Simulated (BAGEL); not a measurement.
# GeH2Cl2O (SMILES [OH][GeH]([Cl])[Cl]) at RI-MP2/cc-pVDZ (density fitting with qzvpp-jkfit)

Aim: the energy change on altering one bond length of GeH2Cl2O at RI-MP2/cc-pVDZ (density fitting with qzvpp-jkfit), from 2 runs. 

The results are computed with BAGEL 1.2.2.

3 further runs of the same task are left out: 3 that didn't finish.

## (1) Starting point

GeH2Cl2O has 6 atoms, charge 0, and is taken as a singlet. SMILES: `[OH][GeH]([Cl])[Cl]`. Geometry: relaxed at PBE0-D4/def2-TZVP. This is one conformer, not always the lowest.

Bond lengths: O1–Ge2 1.752 Å, Ge2–Cl3 2.137 Å, Ge2–Cl4 2.137 Å, O1–H5 0.961 Å, Ge2–H6 1.521 Å. Angles: O1–Ge2–Cl3 109.7°, O1–Ge2–Cl4 109.7°, Cl3–Ge2–Cl4 106.8°, O1–Ge2–H6 108.2°, Cl3–Ge2–H6 111.2°, Cl4–Ge2–H6 111.3°, Ge2–O1–H5 113.6°.

## (2) The energy at RI-MP2/cc-pVDZ (density fitting with qzvpp-jkfit)

input.json

```json
{ "bagel": [

{
  "title": "molecule",
  "basis": "cc-pvdz.json",
  "df_basis": "qzvpp-jkfit",
  "angstrom": true,
  "geometry": [
    { "atom": "O", "xyz": [      -0.161000,       1.291000,      -0.614200 ] },
    { "atom": "Ge", "xyz": [      -0.065400,      -0.148800,       0.378900 ] },
    { "atom": "Cl", "xyz": [       1.948500,      -0.862600,       0.421700 ] },
    { "atom": "Cl", "xyz": [      -1.252400,      -1.700600,      -0.487400 ] },
    { "atom": "H", "xyz": [       0.126400,       1.152000,      -1.521000 ] },
    { "atom": "H", "xyz": [      -0.554000,       0.204900,       1.775700 ] }
  ]
},

{
  "title": "hf"
},

{
  "title": "mp2",
  "ncore": 20
}

]}
```

The basis set cc-pVDZ is read from a file made from the Basis Set Exchange's data (not shown).

The run is started by

```sh
$ BAGEL_NUM_THREADS=1 BAGEL input.json > input.out
```

Log:

```text
* using 1 threads per process

  ===============================================================
  ===============================================================

  *** Geometry ***

  { "atom" : "O", "xyz" : [     -0.304246,      2.439636,     -1.160670 ] },
  { "atom" : "Ge", "xyz" : [     -0.123588,     -0.281191,      0.716017 ] },
  { "atom" : "Cl", "xyz" : [      3.682131,     -1.630078,      0.796898 ] },
  { "atom" : "Cl", "xyz" : [     -2.366693,     -3.213668,     -0.921053 ] },
  { "atom" : "H", "xyz" : [      0.238861,      2.176964,     -2.874273 ] },
  { "atom" : "H", "xyz" : [     -1.046908,      0.387205,      3.355587 ] },

  Number of auxiliary basis functions:      635

  Since a DF basis is specified, we compute 2- and 3-index integrals:
    o Being stored without compression. Storage requirement is 0.038 GB

  Number of basis functions:       87
  Number of electrons      :       76

    * METHOD: MOLECULE                             0.32

  *** RHF ***

  === Nuclear Repulsion ===
   472.3860354439

      * DIIS with orbital gradients will be used.

  === RHF iteration (cc-pvdz.json) ===
      0      -3070.26993997          0.01490387           0.14
      1      -3070.40195616          0.01076273           0.14
      2      -3070.48720794          0.00095838           0.13
      3      -3070.48835080          0.00036468           0.14
      4      -3070.48852696          0.00008739           0.14
      5      -3070.48853630          0.00002377           0.14
      6      -3070.48853744          0.00000770           0.14
      7      -3070.48853757          0.00000112           0.15
      8      -3070.48853757          0.00000042           0.14
      9      -3070.48853757          0.00000015           0.14
     10      -3070.48853757          0.00000005           0.19
     11      -3070.48853757          0.00000002           0.16
     12      -3070.48853757          0.00000001           0.14
    * SCF iteration converged.

    * Permanent dipole moment:
           (    0.075822,    -0.269736,    -0.004263) a.u.

    * METHOD: HF                                   2.17

  *** RHF ***

  === Nuclear Repulsion ===
   472.3860354439

      * DIIS with orbital gradients will be used.

  === RHF iteration (cc-pvdz.json) ===
      0      -3070.48853757          0.00000000           0.14
    * SCF iteration converged.

    * Permanent dipole moment:
           (    0.075822,    -0.269737,    -0.004263) a.u.

  === DF-MP2 calculation ===

    * freezing 20 orbitals
    * 3-index integral transformation done
    * assembly done

      MP2 correlation energy:   -0.5664032184      0.05

      MP2 total energy:       -3071.0549407890

    * METHOD: MP2                                  0.34

  ===============================================================
```

Run time: 3.9 s. Hardware: 1 thread of Intel Xeon 6975P-C (Granite Rapids), shared host; peak memory 0.18 GiB.

## (3) The distorted shape

calc.json

```json
{ "bagel" : [

{
  "title" : "molecule",
  "basis" : "cc-pvdz.json",
  "df_basis" : "qzvpp-jkfit",
  "angstrom" : true,
  "geometry" : [
    { "atom" : "O", "xyz" : [      -1.167923,       1.647890,      -0.635599 ] },
    { "atom" : "Ge", "xyz" : [      -1.072323,       0.208090,       0.357501 ] },
    { "atom" : "Cl", "xyz" : [       1.948500,      -0.862600,       0.421700 ] },
    { "atom" : "Cl", "xyz" : [      -2.259323,      -1.343710,      -0.508799 ] },
    { "atom" : "H", "xyz" : [      -0.880523,       1.508890,      -1.542399 ] },
    { "atom" : "H", "xyz" : [      -1.560923,       0.561790,       1.754301 ] }
  ]
},

{
  "title" : "hf"
},

{
  "title" : "mp2",
  "ncore" : 20
}

]}
```

The basis set cc-pVDZ is read from a file made from the Basis Set Exchange's data (not shown).

The run is started by

```sh
$ BAGEL_NUM_THREADS=1 BAGEL calc.json > calc.out
```

Log:

```text
* using 1 threads per process

  ===============================================================
  ===============================================================

  *** Geometry ***

  { "atom" : "O", "xyz" : [     -2.207055,      3.114061,     -1.201108 ] },
  { "atom" : "Ge", "xyz" : [     -2.026397,      0.393233,      0.675579 ] },
  { "atom" : "Cl", "xyz" : [      3.682131,     -1.630078,      0.796898 ] },
  { "atom" : "Cl", "xyz" : [     -4.269502,     -2.539244,     -0.961491 ] },
  { "atom" : "H", "xyz" : [     -1.663947,      2.851389,     -2.914712 ] },
  { "atom" : "H", "xyz" : [     -2.949717,      1.061629,      3.315148 ] },

  Number of auxiliary basis functions:      635

  Since a DF basis is specified, we compute 2- and 3-index integrals:
    o Being stored without compression. Storage requirement is 0.038 GB

  Number of basis functions:       87
  Number of electrons      :       76

    * METHOD: MOLECULE                             0.44

  *** RHF ***

  === Nuclear Repulsion ===
   411.7334746978

      * DIIS with orbital gradients will be used.

  === RHF iteration (cc-pvdz.json) ===
      0      -3070.08398214          0.01604423           0.20
      1      -3070.24758198          0.01269864           0.21
      2      -3070.37678377          0.00104792           0.15
      3      -3070.37872234          0.00042370           0.15
      4      -3070.37904306          0.00015755           0.15
      5      -3070.37908579          0.00004239           0.15
      6      -3070.37909150          0.00001586           0.15
      7      -3070.37909226          0.00000360           0.17
      8      -3070.37909231          0.00000158           0.17
      9      -3070.37909231          0.00000094           0.14
     10      -3070.37909232          0.00000038           0.14
     11      -3070.37909232          0.00000019           0.15
     12      -3070.37909232          0.00000008           0.15
     13      -3070.37909232          0.00000004           0.15
     14      -3070.37909232          0.00000002           0.15
     15      -3070.37909232          0.00000001           0.14
    * SCF iteration converged.

    * Permanent dipole moment:
           (    2.214448,    -0.904487,     0.145268) a.u.

    * METHOD: HF                                   2.88

  *** RHF ***

  === Nuclear Repulsion ===
   411.7334746978

      * DIIS with orbital gradients will be used.

  === RHF iteration (cc-pvdz.json) ===
      0      -3070.37909232          0.00000000           0.15
    * SCF iteration converged.

    * Permanent dipole moment:
           (    2.214446,    -0.904487,     0.145268) a.u.

  === DF-MP2 calculation ===

    * freezing 20 orbitals
    * 3-index integral transformation done
    * assembly done

      MP2 correlation energy:   -0.5732240950      0.06

      MP2 total energy:       -3070.9523164123

    * METHOD: MP2                                  0.38

  ===============================================================
```

Run time: 5.4 s. Hardware: 1 thread of Intel Xeon 6975P-C (Granite Rapids), shared host; peak memory 0.18 GiB.

## (4) What came out

Level: RI-MP2/cc-pVDZ (density fitting with qzvpp-jkfit), 20 core orbitals frozen.

```
                                                           quantity           value
                                          first shape: total energy  -3071.05494 Eh
          first shape: correlation energy (20 core orbitals frozen)      -566.4 mEh
                                      distorted shape: total energy  -3070.95232 Eh
      distorted shape: correlation energy (20 core orbitals frozen)      -573.2 mEh
energy change with the Ge2–Cl3 bond stretched from 2.137 to 3.206 Å        2.793 eV
```

With the Ge2–Cl3 bond stretched from 2.137 to 3.206 Å the energy rises by 2.79 eV (269 kJ/mol). The first shape isn't relaxed at this level, so the change isn't measured from a minimum. A restricted reference can't describe the breaking bond well at this length.
